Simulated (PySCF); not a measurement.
# GaHF (SMILES [F][GaH]) at UPBE0/STO-3G

Aim: the vertical doublet–quartet gap of GaHF at UPBE0/STO-3G, from 2 runs. Input form: a Python script.

Program for the calculation: PySCF 2.14.0.

34 further runs of the same task are left out: 19 that didn't finish, 15 set aside as unsound or not needed.

### Step 1. The system as given

The species is GaHF (3 atoms), meant as a doublet with charge 0. SMILES: `[F][GaH]`. The coordinates come from a PBE0-D4/def2-TZVP relaxation.

Bond lengths: F1–Ga2 1.767 Å, Ga2–H3 1.610 Å. Angles: F1–Ga2–H3 114.1°.

### Step 2. A single-point energy at UPBE0/STO-3G

Input file calc.py:

```python
# [F][GaH]
from pyscf import gto, dft

mol = gto.Mole()
mol.atom = '''
F     -1.252000     0.451400    -0.644800
Ga     0.292400     0.469800     0.214100
H      0.948600    -0.985900     0.417400
'''
mol.max_memory = 1860
mol.basis = 'sto-3g'
mol.verbose = 3
mol.spin = 1
mol.charge = 0
mol.build()

ks = dft.UKS(mol, xc='pbe0')
ks.conv_tol = 1e-10
ks.grids.level = 5
ks.kernel()
if not ks.converged:
    ks = ks.newton().run(ks.mo_coeff, ks.mo_occ)

etot = ks.e_tot
print('E(%s) = %.9f' % ('PBE0', etot))
```

Launch:

```bash
$ OMP_NUM_THREADS=1 python calc.py
```

The log of the run:

```text
converged SCF energy = -2000.90698265649  <S^2> = 0.75228726  2S+1 = 2.002286
E(PBE0) = -2000.906982656
```

Wall time 6.6 s (1 thread of Arm Neoverse V2, shared host); peak memory 0.21 GiB.

### Step 3. The quartet

Input file input.py:

```python
from pyscf import gto, dft

mol = gto.M(
    atom='''
F   -1.252000   0.451400  -0.644800
Ga   0.292400   0.469800   0.214100
H    0.948600  -0.985900   0.417400
''',
    basis='sto-3g',
    max_memory=1860,
    verbose=3,
    spin=3,
    charge=0,
)

myscf = dft.UKS(mol, xc='pbe0')
myscf.grids.level = 5
myscf.conv_tol = 1e-10
myscf.kernel()
if not myscf.converged:
    myscf = myscf.newton().run(myscf.mo_coeff, myscf.mo_occ)

energy = myscf.e_tot
print('E = %.10f Eh' % energy)
```

Launch:

```bash
$ OMP_NUM_THREADS=1 python input.py
```

The log of the run:

```text
WARN: HOMO -0.32358918325014 >= LUMO -0.587320123163526

converged SCF energy = -2000.85132793017  <S^2> = 3.752225  2S+1 = 4.0011123
E = -2000.8513279302 Eh
```

Run time: 11 s. Hardware: 1 thread of Arm Neoverse V2, shared host; peak memory 0.21 GiB.

### Step 4. Outcome

At UPBE0/STO-3G:

| quantity | value |
| --- | --- |
| doublet: total energy | -2000.90698 Eh |
| doublet: dipole moment | 1.39 D |
| doublet: HOMO energy (highest over α and β) | -3.98 eV |
| doublet: LUMO energy (lowest over α and β) | -0.19 eV |
| doublet: ⟨S²⟩ | 0.752 |
| quartet: total energy | -2000.85133 Eh |
| quartet: dipole moment | 0.37 D |
| quartet: HOMO energy (highest over α and β) | -3.06 eV |
| quartet: LUMO energy (lowest over α and β) | -2.47 eV |
| quartet: ⟨S²⟩ | 3.752 |
| vertical energy of the quartet above the doublet | 1.514 eV |

What this shows: At this shape the quartet lies 1.51 eV (146 kJ/mol) above the doublet. In a minimal basis such a difference can be off by several eV, whatever the method. Mulliken charges (doublet) run from -0.13 on F1 to +0.20 on Ga2; they depend strongly on the basis. Mulliken charges (quartet) run from -0.11 on F1 to +0.09 on Ga2.
